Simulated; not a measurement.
# Sc3B2P: a trial structure relaxed

Where does this trial cell of Sc3B2P go when cell and atoms are let free?

Method: DFT PBE, scalar-relativistic, plane waves, PAW.

## (1) The starting structure

The structure is tetragonal, space group P4/mmm (No. 123). The conventional cell has a = 4.161 Å, b = 4.161 Å, c = 6.065 Å, α = 90.00°, β = 90.00°, γ = 90.00°. Sc (site symmetry 4/mmm) is surrounded by 2 B at 1.92 Å and 4 Sc at 2.08 Å. Sc (site symmetry mmm) has 2 Sc at 2.08 Å and 2 P at 2.08 Å as nearest neighbours. B (site symmetry 4mm) is surrounded by 1 Sc at 1.92 Å. P (site symmetry 4/mmm) has 4 Sc at 2.08 Å as nearest neighbours.

Coordinates:

```cif
data_structure
_symmetry_space_group_name_H-M 'P 1'
_symmetry_Int_Tables_number 1
_cell_length_a 4.1608
_cell_length_b 4.1608
_cell_length_c 6.0650
_cell_angle_alpha 90.000
_cell_angle_beta 90.000
_cell_angle_gamma 90.000
_cell_volume 105.00
loop_
_atom_site_label
_atom_site_type_symbol
_atom_site_fract_x
_atom_site_fract_y
_atom_site_fract_z
_atom_site_occupancy
Sc1 Sc 0.50000 0.50000 0.00000 1
Sc2 Sc 0.00000 0.50000 0.00000 1
Sc3 Sc 0.50000 0.00000 0.00000 1
B1 B 0.50000 0.50000 0.31681 1
B2 B 0.50000 0.50000 0.68319 1
P1 P 0.00000 0.00000 0.00000 1
```

The cell is invented: random cell by space group and Wyckoff sites (P4/mmm, No. 123). Lengths come from tabulated atomic sizes and are only a guess.

## (2) The guess as it stands, on a coarse mesh

Contents of input.yaml:

```yaml
crystal:
  lattice:
    - [4.16082631, 0.0, 0.0]
    - [0.0, 4.16082631, 0.0]
    - [0.0, 0.0, 6.06502185]
  atoms:
    - { symbol: Sc, position: [0.5, 0.5, 0.0] }
    - { symbol: Sc, position: [0.0, 0.5, 0.0] }
    - { symbol: Sc, position: [0.5, 0.0, 0.0] }
    - { symbol: B, position: [0.5, 0.5, 0.31681243] }
    - { symbol: B, position: [0.5, 0.5, 0.68318757] }
    - { symbol: P, position: [0.0, 0.0, 0.0] }
basis:
  ecutwfc: 420
kpoints:
  mp_grid: { grid: [4, 4, 4] }
hamiltonian:
  xc: pbe
scf:
  occupations: { method: gaussian, width: 0.1 }
  lower_state_search: "off"
output:
  forces: true
  stress: true
  eigenvalues: true
```

Launch:

```
> dft run input.yaml --threads 1 --pin off --max-ram 2560MiB --backend cpu --events-out ev --progress --plain --runs-dir out
```

Standard output, shortened:

```text
Warning: RAYON_NUM_THREADS=1 ignored (pool sized by the plan → 1); use --threads N
[...]
Pseudopotentials: kind: paw
Pseudopotential: Sc, paw, valence charge 11, recommended cutoff 420 eV (normal), Sc.paw
Pseudopotential: B, paw, valence charge 3, recommended cutoff 420 eV (normal), B.paw
Pseudopotential: P, paw, valence charge 5, recommended cutoff 420 eV (normal), P.paw
Functional definition: PBE
[...]
Crystal: 6 atoms, lattice volume = 105.001 Å³
Basis set: ecut = 420 eV, 2045 PW (Γ), exchange–correlation on 60×60×90 points (8 copies of the dense FFT grid, shifted against one another)
Bands: 28, of which v1, the nominal top of the filled ones, is band 22 counted from 1 (21 counted from 0)
Symmetry: 16 space group operations
Space group: P4/mmm (ITA 123), of the structure as read, at distance tolerance 4.7e-5 Å
k-points: 18 of 64
[...]
SCF iter   1: F=—  HF=-7457.304438 eV  |F-HF|=—  |Δ(HF+E_count)|=         —  Δρ=1.87e-2  dr2=8.58e-1  ethr=1.77e-3  ⟨swp⟩=6.6  Hψ=2391  notcnv=0
[...]
SCF iter   8: F=-7457.160909 eV  HF=-7457.160909 eV  |F-HF|=2.91e-8  |Δ(HF+E_count)|=   4.47e-8  Δρ=5.35e-6  dr2=3.94e-8  ethr=2.27e-10  ⟨swp⟩=11.2  Hψ=2403  notcnv=0
[...]
SCF converged after 8 iterations
Free energy (F): -7457.160909 eV
[...]
E sigma→0 (E₀):  -7457.147556 eV
Entropy (-TS):   -0.026706 eV (-4.451 meV/atom)
Fermi energy:    7.580468 eV
[...]
--- Forces (eV/Å), atoms counted from 1 ---
  atom   1  Sc     0.00000000    -0.00000000     0.00000000
  atom   2  Sc     0.00000000     0.00000000     0.00000000
  atom   3  Sc     0.00000000    -0.00000000     0.00000000
  atom   4  B      0.00000000     0.00000000     5.36664307
  atom   5  B     -0.00000000     0.00000000    -5.36664307
  atom   6  P      0.00000000     0.00000000     0.00000000
[...]
--- Stress (GPa, compression-positive) ---
       73.102043      -0.000000      -0.000000
       -0.000000      73.102043      -0.000000
       -0.000000      -0.000000       6.130393
  P = ⅓ Tr σ = 50.7782 GPa (507.782 kbar)
--- Band table (eV; the first three rows and the last of 18) ---
  k-point 0: bands = ["-41.5921", "-40.5232", "-39.0700", "-22.6307", "-22.6307", "-19.8584", "-19.7027", "-19.7027", "-19.0114", "-18.1830", "-16.0248", "-16.0248", "-3.7601", "0.9373", "3.4033", "3.8645", "5.0379", "5.0379", "5.8462", "6.5342", "7.1887", "7.1887", "7.2424", "8.0965", [...]
[...]
```

It took 7.5 s on 1 thread of Intel Xeon at 2.50GHz (Skylake/Cascade Lake), shared host; peak memory 0.39 GiB.

From the probe: pressure 50.8 GPa, largest force 5.37 eV/Å, gap on this mesh none (metal). A cheap, loose relaxation comes first.

## (3) Rough relaxation on the coarse mesh

input.yaml: that of step 2 with these lines changed.

```diff
@@ -25 +25,6 @@
   eigenvalues: true
+relax:
+  adjacent_minimum: "off"
+  f_tol: 0.04
+  max_steps: 70
+  cell: { stress_tol: 0.4 }
```

Launch:

```
> dft run input.yaml --threads 1 --pin off --max-ram 2560MiB --backend cpu --events-out ev --progress --plain --runs-dir out
```

Standard output:

```text
Warning: RAYON_NUM_THREADS=1 ignored (pool sized by the plan → 1); use --threads N
Engine: dft, x86_64-unknown-linux-gnu
[... 5 set-up lines as earlier in the session ...]
  parameter kappa = 0.804
  parameter beta = 0.06672455060314922
  exchange = pbe_x(kappa = kappa, mu = beta*pi^2/3)
  correlation = pbe_c(beta = beta)
Crystal: 6 atoms, lattice volume = 105.001 Å³
Basis set: ecut = 420 eV, 2045 PW (Γ), exchange–correlation on 60×60×90 points (8 copies of the dense FFT grid, shifted against one another)
Bands: 28, of which v1, the nominal top of the filled ones, is band 22 counted from 1 (21 counted from 0)
[... 2 set-up lines as earlier in the session ...]
k-points: 18 of 64
Non-local potential: Sc, projectors of the file, l = 0: 3, l = 1: 2, l = 2: 3, l = 3: 1
Non-local potential: B, projectors of the file, l = 0: 2, l = 1: 2, l = 2: 1
Non-local potential: P, projectors of the file, l = 0: 2, l = 1: 2, l = 2: 2
PAW form: soft (Blöchl's): semilocal exchange-correlation on the pseudo side does not see the compensation charge
PAW one-centre angular grid: Sc, 590 points (default); XC on 64 Gauss nodes
PAW one-centre angular grid: B, 110 points (default); XC on 64 Gauss nodes
PAW one-centre angular grid: P, 110 points (default); XC on 64 Gauss nodes
Initial density: superposition of atomic densities (neutral atoms: chi_scale 0, normalization atom), corrected by the library's trained network
Initial wavefunctions: pseudopotential atomic-orbital guess
Functional: x = pbe(κ = 0.804, μ = 0.2195149727645171), c = pbe(β = 0.06672455060314922)
SCF iter   1: F=—  HF=-7457.304438 eV  |F-HF|=—  |Δ(HF+E_count)|=         —  Δρ=1.87e-2  dr2=8.58e-1  ethr=1.77e-3  ⟨swp⟩=6.6  Hψ=2391  notcnv=0
preconditioner: auto → LDOS  [metal: Δε(μ)=0.055 eV  Ē_g=5.384 eV  σ=0.100 eV  W_gap=0.30  n_scr=20 (ndim 8)  ℏωp=16.2 eV  f_vac=0.149  D(μ)=6.44/eV (n_scr^D=58)  β→1.0]
SCF iter   2: F=—  HF=-7457.166009 eV  |F-HF|=—  |Δ(HF+E_count)|=   1.38e-1  Δρ=8.62e-3  dr2=8.46e-2  ethr=1.77e-3  ⟨swp⟩=2.4  Hψ=832  notcnv=0  defer=18
SCF iter   3: F=—  HF=-7457.160356 eV  |F-HF|=—  |Δ(HF+E_count)|=   5.65e-3  Δρ=2.09e-3  dr2=6.89e-3  ethr=1.92e-4  ⟨swp⟩=2.0  Hψ=728  notcnv=0  defer=19
SCF iter   4: F=—  HF=-7457.160363 eV  |F-HF|=—  |Δ(HF+E_count)|=   6.97e-6  Δρ=9.03e-4  dr2=1.51e-3  ethr=1.57e-5  ⟨swp⟩=2.0  Hψ=672  notcnv=0  defer=19
SCF iter   5: F=—  HF=-7457.160224 eV  |F-HF|=—  |Δ(HF+E_count)|=   1.39e-4  Δρ=1.86e-4  dr2=5.46e-5  ethr=3.44e-6  ⟨swp⟩=2.1  Hψ=635  notcnv=0  defer=19
SCF iter   6: F=—  HF=-7457.160909 eV  |F-HF|=—  |Δ(HF+E_count)|=   6.84e-4  Δρ=4.94e-5  dr2=4.81e-6  ethr=1.24e-7  ⟨swp⟩=2.0  Hψ=844  notcnv=0  defer=19
SCF iter   7: F=—  HF=-7457.160909 eV  |F-HF|=—  |Δ(HF+E_count)|=   1.38e-8  Δρ=1.95e-5  dr2=5.78e-7  ethr=1.09e-8  ⟨swp⟩=2.1  Hψ=649  notcnv=0  defer=19
SCF iter   8: F=-7457.160909 eV  HF=-7457.160909 eV  |F-HF|=2.92e-8  |Δ(HF+E_count)|=   4.49e-8  Δρ=5.35e-6  dr2=3.95e-8  ethr=2.27e-10  ⟨swp⟩=11.3  Hψ=2406  notcnv=0
SCF 1 converged in 8 iterations: F = -7457.160909 eV  dr2 = 3.95e-8
relax step   1: F+E_penalty+E_count = -7457.16090868 eV  Δ(F+E_penalty+E_count) = +0.000e0 eV  max|allowed force component| = 5.367e0 eV/Å  Δτ_max = 0.0000 Å  P = +50.778 GPa  Ω = 105.001 Å³  (8 SCF iters, dr2 threshold 1.00e-7 eV, accepted)
Crystal: 6 atoms, lattice volume = 114.837 Å³
Basis set: ecut = 420 eV, 2253 PW (Γ), exchange–correlation on 60×60×90 points (8 copies of the dense FFT grid, shifted against one another)
Initial density: handed on by an earlier stage of this run
Initial wavefunctions: those handed on with the density
SCF iter   1: F=—  HF=-7462.622435 eV  |F-HF|=—  |Δ(HF+E_count)|=         —  Δρ=3.81e-2  dr2=6.21e0  ethr=3.10e-3  ⟨swp⟩=9.0  Hψ=2392  notcnv=0
preconditioner: auto → LDOS  [metal: Δε(μ)=0.023 eV  Ē_g=5.254 eV  σ=0.100 eV  W_gap=0.13  n_scr=28 (ndim 8)  ℏωp=15.5 eV  f_vac=0.154  D(μ)=9.08/eV (n_scr^D=106)  β→1.0]
SCF iter   2: F=—  HF=-7462.041182 eV  |F-HF|=—  |Δ(HF+E_count)|=   5.81e-1  Δρ=1.57e-2  dr2=4.62e-1  ethr=3.10e-3  ⟨swp⟩=2.2  Hψ=839  notcnv=0  defer=15
SCF iter   3: F=—  HF=-7462.004002 eV  |F-HF|=—  |Δ(HF+E_count)|=   3.72e-2  Δρ=6.36e-3  dr2=1.00e-1  ethr=1.05e-3  ⟨swp⟩=2.3  Hψ=824  notcnv=0  defer=15
SCF iter   4: F=—  HF=-7461.992518 eV  |F-HF|=—  |Δ(HF+E_count)|=   1.15e-2  Δρ=2.61e-3  dr2=1.30e-2  ethr=2.27e-4  ⟨swp⟩=2.0  Hψ=715  notcnv=0  defer=15
SCF iter   5: F=—  HF=-7461.990650 eV  |F-HF|=—  |Δ(HF+E_count)|=   1.87e-3  Δρ=4.83e-4  dr2=2.12e-4  ethr=2.95e-5  ⟨swp⟩=2.1  Hψ=770  notcnv=0  defer=14
SCF iter   6: F=—  HF=-7461.991340 eV  |F-HF|=—  |Δ(HF+E_count)|=   6.89e-4  Δρ=1.41e-4  dr2=2.58e-5  ethr=4.81e-7  ⟨swp⟩=2.1  Hψ=861  notcnv=0  defer=14
SCF iter   7: F=—  HF=-7461.991334 eV  |F-HF|=—  |Δ(HF+E_count)|=   5.22e-6  Δρ=4.65e-5  dr2=4.10e-6  ethr=5.87e-8  ⟨swp⟩=2.0  Hψ=853  notcnv=0  defer=14
SCF iter   8: F=-7461.991334 eV  HF=-7461.991334 eV  |F-HF|=7.48e-8  |Δ(HF+E_count)|=   3.49e-8  Δρ=1.12e-5  dr2=1.78e-7  ethr=1.36e-9  ⟨swp⟩=8.3  Hψ=2529  notcnv=0
SCF 2 converged in 8 iterations: F = -7461.991334 eV  dr2 = 1.78e-7
relax step   2: F+E_penalty+E_count = -7461.99133423 eV  Δ(F+E_penalty+E_count) = -4.830e0 eV  max|allowed force component| = 5.534e0 eV/Å  Δτ_max = 0.0903 Å  P = +32.176 GPa  Ω = 114.837 Å³  energy of the carried Pulay correction = -4.005e-3 eV  (8 SCF iters, dr2 threshold 6.00e-7 eV, accepted)
Crystal: 6 atoms, lattice volume = 122.910 Å³
Basis set: ecut = 420 eV, 2419 PW (Γ), exchange–correlation on 60×60×90 points (8 copies of the dense FFT grid, shifted against one another)
SCF iter   1: F=—  HF=-7466.799211 eV  |F-HF|=—  |Δ(HF+E_count)|=         —  Δρ=4.13e-2  dr2=7.37e0  ethr=3.10e-3  ⟨swp⟩=8.9  Hψ=2425  notcnv=0
preconditioner: auto → LDOS  [metal: Δε(μ)=0.034 eV  Ē_g=5.148 eV  σ=0.100 eV  W_gap=0.19  n_scr=28 (ndim 8)  ℏωp=15.0 eV  f_vac=0.149  D(μ)=4.87/eV (n_scr^D=36)  β→1.0]
SCF iter   2: F=—  HF=-7466.077155 eV  |F-HF|=—  |Δ(HF+E_count)|=   7.22e-1  Δρ=2.37e-2  dr2=1.91e0  ethr=3.10e-3  ⟨swp⟩=3.1  Hψ=965  notcnv=0  defer=20
SCF iter   3: F=—  HF=-7465.820719 eV  |F-HF|=—  |Δ(HF+E_count)|=   2.56e-1  Δρ=6.87e-3  dr2=1.24e-1  ethr=3.10e-3  ⟨swp⟩=2.1  Hψ=812  notcnv=0  defer=17
SCF iter   4: F=—  HF=-7465.808563 eV  |F-HF|=—  |Δ(HF+E_count)|=   1.22e-2  Δρ=4.37e-3  dr2=3.29e-2  ethr=2.81e-4  ⟨swp⟩=2.5  Hψ=973  notcnv=0  defer=19
SCF iter   5: F=—  HF=-7465.802209 eV  |F-HF|=—  |Δ(HF+E_count)|=   6.35e-3  Δρ=7.99e-4  dr2=1.19e-3  ethr=7.48e-5  ⟨swp⟩=2.0  Hψ=681  notcnv=0  defer=19
SCF iter   6: F=—  HF=-7465.802161 eV  |F-HF|=—  |Δ(HF+E_count)|=   4.78e-5  Δρ=1.31e-4  dr2=2.63e-5  ethr=2.69e-6  ⟨swp⟩=2.0  Hψ=761  notcnv=0  defer=19
SCF iter   7: F=—  HF=-7465.802917 eV  |F-HF|=—  |Δ(HF+E_count)|=   7.56e-4  Δρ=4.13e-5  dr2=2.79e-6  ethr=5.98e-8  ⟨swp⟩=2.1  Hψ=850  notcnv=0  defer=19
SCF iter   8: F=-7465.802918 eV  HF=-7465.802918 eV  |F-HF|=1.00e-8  |Δ(HF+E_count)|=   7.17e-7  Δρ=9.86e-6  dr2=1.61e-7  ethr=1.36e-9  ⟨swp⟩=11.1  Hψ=2428  notcnv=0
SCF 3 converged in 8 iterations: F = -7465.802918 eV  dr2 = 1.61e-7
relax step   3: F+E_penalty+E_count = -7465.80291787 eV  Δ(F+E_penalty+E_count) = -3.812e0 eV  max|allowed force component| = 1.382e0 eV/Å  Δτ_max = 0.1950 Å  P = +20.706 GPa  Ω = 122.910 Å³  energy of the carried Pulay correction = -7.035e-3 eV  (8 SCF iters, dr2 threshold 6.00e-7 eV, accepted)
[... 12 lines left out ...]
relax step   4: F+E_penalty+E_count = -7467.37983856 eV  Δ(F+E_penalty+E_count) = -1.577e0 eV  max|allowed force component| = 3.094e0 eV/Å  Δτ_max = 0.0704 Å  P = +12.902 GPa  Ω = 133.538 Å³  energy of the carried Pulay correction = -1.072e-2 eV  (7 SCF iters, dr2 threshold 6.00e-7 eV, accepted)
[... 12 lines left out ...]
relax step   5: F+E_penalty+E_count = -7468.39543719 eV  Δ(F+E_penalty+E_count) = -1.016e0 eV  max|allowed force component| = 1.086e0 eV/Å  Δτ_max = 0.0259 Å  P = +5.784 GPa  Ω = 145.320 Å³  energy of the carried Pulay correction = -1.444e-2 eV  (7 SCF iters, dr2 threshold 6.00e-7 eV, accepted)
[... 13 lines left out ...]
relax step   6: F+E_penalty+E_count = -7468.69911418 eV  Δ(F+E_penalty+E_count) = -3.037e-1 eV  max|allowed force component| = 1.741e-1 eV/Å  Δτ_max = 0.0086 Å  P = +0.166 GPa  Ω = 159.465 Å³  energy of the carried Pulay correction = -1.848e-2 eV  (8 SCF iters, dr2 threshold 6.00e-7 eV, accepted)
[... 9 lines left out ...]
relax step   7: F+E_penalty+E_count = -7468.69967010 eV  Δ(F+E_penalty+E_count) = -5.559e-4 eV  max|allowed force component| = 5.674e-4 eV/Å  Δτ_max = 0.0027 Å  P = -0.009 GPa  Ω = 159.886 Å³  energy of the carried Pulay correction = -1.859e-2 eV  (5 SCF iters, dr2 threshold 6.00e-7 eV, accepted)
[... 12 lines left out ...]
relax step   8: F+E_penalty+E_count = -7468.91381004 eV  Δ(F+E_penalty+E_count) = -2.141e-1 eV  max|allowed force component| = 2.548e-2 eV/Å  Δτ_max = 0.0000 Å  P = +1.568 GPa  Ω = 159.886 Å³  stress off target by 2.21e0 GPa  SCF on the basis re-selected at this cell (its energy is not comparable with the rows above)  (7 SCF iters)
[... 13 lines left out ...]
relax step   9: F+E_penalty+E_count = -7468.95445933 eV  Δ(F+E_penalty+E_count) = -4.065e-2 eV  max|allowed force component| = 5.332e-3 eV/Å  Δτ_max = 0.0024 Å  P = +0.258 GPa  Ω = 165.702 Å³  energy of the carried Pulay correction = -1.522e-3 eV  (7 SCF iters, dr2 threshold 6.00e-7 eV, accepted)
iter 1 solved again at ethr=1.61e-7 eV; its pass at ethr=3.10e-3 eV (dr2=7.06e-5 eV) is discarded
SCF iter   1: F=—  HF=-7468.956015 eV  |F-HF|=—  |Δ(HF+E_count)|=         —  Δρ=4.96e-5  dr2=1.04e-6  ethr=1.61e-7  ⟨swp⟩=4.1  Hψ=3715  notcnv=0
preconditioner: auto → LDOS  [metal: Δε(μ)=0.026 eV  Ē_g=4.127 eV  σ=0.100 eV  W_gap=0.15  n_scr=28 (ndim 8)  ℏωp=12.9 eV  f_vac=0.167  D(μ)=5.15/eV (n_scr^D=28)  β→1.0]
SCF iter   2: F=—  HF=-7468.955951 eV  |F-HF|=—  |Δ(HF+E_count)|=   6.37e-5  Δρ=1.72e-5  dr2=1.23e-6  ethr=2.37e-9  ⟨swp⟩=2.3  Hψ=912  notcnv=0
SCF iter   3: F=—  HF=-7468.955951 eV  |F-HF|=—  |Δ(HF+E_count)|=   1.12e-7  Δρ=3.23e-6  dr2=4.45e-8  ethr=2.37e-9  ⟨swp⟩=2.0  Hψ=597  notcnv=0
SCF iter   4: F=-7468.955951 eV  HF=-7468.955951 eV  |F-HF|=1.09e-9  |Δ(HF+E_count)|=   1.79e-9  Δρ=6.51e-7  dr2=1.58e-9  ethr=8.73e-12  ⟨swp⟩=7.0  Hψ=2277  notcnv=0
SCF 10 converged in 4 iterations: F = -7468.955951 eV  dr2 = 1.58e-9
relax step  10: F+E_penalty+E_count = -7468.95595121 eV  Δ(F+E_penalty+E_count) = -1.492e-3 eV  max|allowed force component| = 5.299e-3 eV/Å  Δτ_max = 0.0000 Å  P = +0.255 GPa  Ω = 165.702 Å³  stress off target by 3.43e-1 GPa  SCF on the basis re-selected at this cell (its energy is not comparable with the rows above)  (4 SCF iters)
basis re-selected at this cell: Δ(F+E_penalty+E_count) = -1.492e-3 eV, ΔP = -0.003 GPa vs the last step (what re-selecting the basis moved, of the pressure what is left beyond the Pulay correction that the steps carried, after the strain that the cell walked since its last selection, with what the two solves' SCF thresholds leave and, on support functions, any second-order correction that the steps lacked; it is no measure of the basis error at this ecutwfc). This SCF's stress stands 3.43e-1 GPa from its target on what of the cell is left free (relax.cell.stress_tol is 4.00e-1 GPa) and its largest allowed force component is 5.30e-3 eV/Å (relax.f_tol is 4.00e-2 eV/Å): within both
SCF converged after 4 iterations
Free energy (F): -7468.955951 eV
Harris-Foulkes:  -7468.955951 eV  (|F-HF|=1.09e-9)
Internal energy: -7468.930176 eV  (E = F + TS)
E sigma→0 (E₀):  -7468.943063 eV
Entropy (-TS):   -0.025775 eV (-4.296 meV/atom)
Fermi energy:    3.697218 eV
--- Per-component energies (eV) ---
  E_band       = -690.187962
  E_kinetic    = 941.576297
  E_local      = -4548.030533  (includes V_loc(G=0)·N_el)
  E_nonlocal   = 316.849598
  E_hartree    = 1740.874810
  E_xc         = -432.732397
  E_vxc        = -516.377948  (∫ρ·V_xc dr)
  E_paw        = -3596.032655  (= ΣΔE_a)
  E_vpaw       = -365.953836  (= ΣTr[D̂ρ^β])
  E_aug_tail   = 0.000028  (compensation charges beyond the density's cutoff)
  E_ewald      = -1891.435322
  E_smearing   = -0.025775  (= −TS)
  E_closure    = -0.000000  (closes the sum)
  Σ components = -7468.955951   (vs F -7468.955951, Δ=0.00e0)
--- Forces (eV/Å), atoms counted from 1 ---
  atom   1  Sc    -0.00000000    -0.00000000     0.00000000
  atom   2  Sc    -0.00000000     0.00000000     0.00000000
  atom   3  Sc     0.00000000    -0.00000000     0.00000000
  atom   4  B      0.00000000     0.00000000     0.00529921
  atom   5  B     -0.00000000    -0.00000000    -0.00529921
  atom   6  P      0.00000000     0.00000000     0.00000000
  max |Σ_I F_I| component: 3.79e-29 eV/Å
--- Stress (GPa, compression-positive) ---
        0.342624      -0.000000       0.000000
       -0.000000       0.342624      -0.000000
        0.000000      -0.000000       0.080971
  P = ⅓ Tr σ = 0.2554 GPa (2.554 kbar)
--- Band table (eV; the first three rows and the last of 18) ---
  k-point 0: bands = ["-45.8965", "-45.8706", "-44.4722", "-24.9045", "-24.9045", "-24.6326", "-24.6122", "-24.4130", "-24.4130", "-23.1039", "-23.1039", "-22.9672", "-5.9183", "-3.3367", "1.3143", "1.5447", "2.0224", "2.0224", "2.4837", "3.1483", "3.3256", "3.3256", "3.3486", "3.3670", "4.0723", "4.0723", "5.4992", "5.6444"]
  k-point 1: bands = ["-45.8965", "-45.8706", "-44.4722", "-24.9045", "-24.9045", "-24.6326", "-24.6122", "-24.4130", "-24.4130", "-23.1039", "-23.1039", "-22.9673", "-5.9109", "-3.2520", "0.3478", "2.0605", "2.0605", "2.2888", "2.4863", "2.8359", "2.8359", "2.9766", "3.3512", "3.8213", "4.8981", "4.8981", "5.6409", "5.6409"]
  k-point 2: bands = ["-45.8965", "-45.8706", "-44.4722", "-24.9045", "-24.9045", "-24.6327", "-24.6122", "-24.4130", "-24.4130", "-23.1039", "-23.1039", "-22.9674", "-5.9035", "-3.1552", "-0.1308", "2.1264", "2.1264", "2.4707", "2.4889", "2.5372", "2.5372", "2.8946", "3.3537", "4.2884", "5.5406", "5.5406", "5.8321", "5.8711"]
  k-point 17: bands = ["-45.8756", "-45.8756", "-44.4944", "-24.6189", "-24.6181", "-24.6181", "-24.5746", "-24.4673", "-24.3771", "-23.4563", "-23.4563", "-22.9795", "-5.2776", "-3.0811", "0.1674", "0.3859", "0.3859", "2.1142", "2.7575", "2.7575", "3.2277", "4.3780", "4.3780", "4.8894", "5.5204", "5.5334", "5.5334", "5.7859"]
--- Relaxed structure (8 steps of the walk, 8 accepted, 2 SCFs on fresh bases) ---
  F+E_penalty+E_count = -7468.95595121 eV   max|allowed force component| = 5.299e-3 eV/Å   (the final SCF, on the basis selected at the relaxed cell)
  cell:  # Å, volume = 165.7017 Å³
    - [5.243216826873638, -3.171593282315929e-34, -3.786006710537673e-33]
    - [-3.171593282315929e-34, 5.243216826873638, -4.2406789886196e-34]
    - [-6.013844544289874e-33, -6.181418979927036e-34, 6.027419572356098]
  atoms:
    - { symbol: Sc, position: [0.5, 0.5, 3.8136130286748147e-19] }
    - { symbol: Sc, position: [9.57689172999293e-34, 0.5, 3.8136130286748147e-19] }
    - { symbol: Sc, position: [0.5, 1.4332156076016354e-34, 3.8136130286748157e-19] }
    - { symbol: B, position: [0.5, 0.5, 0.36972069131876517] }
    - { symbol: B, position: [0.5, 0.5, 0.6302793086812348] }
    - { symbol: P, position: [1.5381437541950825e-33, 1.4223670453910257e-34, 3.8136130286748147e-19] }
```

It took 1.9 min on 1 thread of Intel Xeon at 2.50GHz (Skylake/Cascade Lake), shared host; peak memory 0.46 GiB.

Relaxation path:

| step | E - E(step 1) (eV/cell) | largest force component (eV/Å) | pressure (GPa) | volume (Å³) |
| --- | --- | --- | --- | --- |
| 1 | 0.0000 | 5.3666 | 50.78 | 105.00 |
| 2 | -4.8304 | 5.5344 | 32.18 | 114.84 |
| 3 | -8.6420 | 1.3819 | 20.71 | 122.91 |
| 4 | -10.2189 | 3.0939 | 12.90 | 133.54 |
| 5 | -11.2345 | 1.0858 | 5.78 | 145.32 |
| 6 | -11.5382 | 0.1741 | 0.17 | 159.46 |
| 7 | -11.5388 | 0.0006 | -0.01 | 159.89 |
| 8 | -11.7529 | 0.0255 | 1.57 | 159.89 |
| 9 | -11.7935 | 0.0053 | 0.26 | 165.70 |
| 10 | -11.7950 | 0.0053 | 0.26 | 165.70 |

Step 1 is the start. Steps 8, 10 each repeat the geometry before them on a plane-wave basis chosen anew, so the energy can jump there without any move.

|  | before | after | change |
| --- | --- | --- | --- |
| a (Å) | 4.161 | 5.243 | +26.0 % |
| b (Å) | 4.161 | 5.243 | +26.0 % |
| c (Å) | 6.065 | 6.027 | -0.6 % |
| volume (Å³/atom) | 17.50 | 27.62 | +57.8 % |
| shortest distance (Å) | 1.921 | 1.570 | -18.3 % |
| space group (0.01 Å) | P4/mmm | P4/mmm | same |

The run keeps the 16 symmetry operations of the start, so it could not have lowered the symmetry.

[end of part 1 of 2]
